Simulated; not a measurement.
**W2 (triplet): relaxing a cheap start**

Computed with an electronic-structure code, Gaussian basis. Level: UKS PBE0/def2-TZVP.

## 1. The system as given

2 atoms, charge 0, spin multiplicity 3.

Atoms are counted from 1 here; the program's logs count them from 0.

Bond lengths: W1–W2 2.900 Å.

Geometry (Å):

```xyz
2
W2
W     0.00000    0.00000    0.00000
W     0.00000    0.00000    2.90000
```

The start is set by covalent radii. Sticks and bond lists go by distance. No spin-orbit coupling is included. Elements past krypton take def2 core potentials. 

## 2. Relaxation

File in.yaml:

```yaml
crystal:
  periodic: [false, false, false]
  atoms:
    - {symbol: W, position_ang: [0.000000, 0.000000, 0.000000]}
    - {symbol: W, position_ang: [0.000000, 0.000000, 2.900000]}
basis:
  gaussian: {orbitals: def2-TZVP}
magnetization: {spin_polarized: true, initial_magnetization: 2}
hamiltonian: {xc: pbe0}
relax: {f_tol: 0.004, max_steps: 80}
```

Run with:

```bash
$ dft run in.yaml --threads 1 --pin off --events-out ev --progress --plain --max-ram 2176MiB
```

What time and memory should one allow on 1 thread of Arm Neoverse V2, shared host?

About 3.6 min, with a peak of 0.25 GiB.
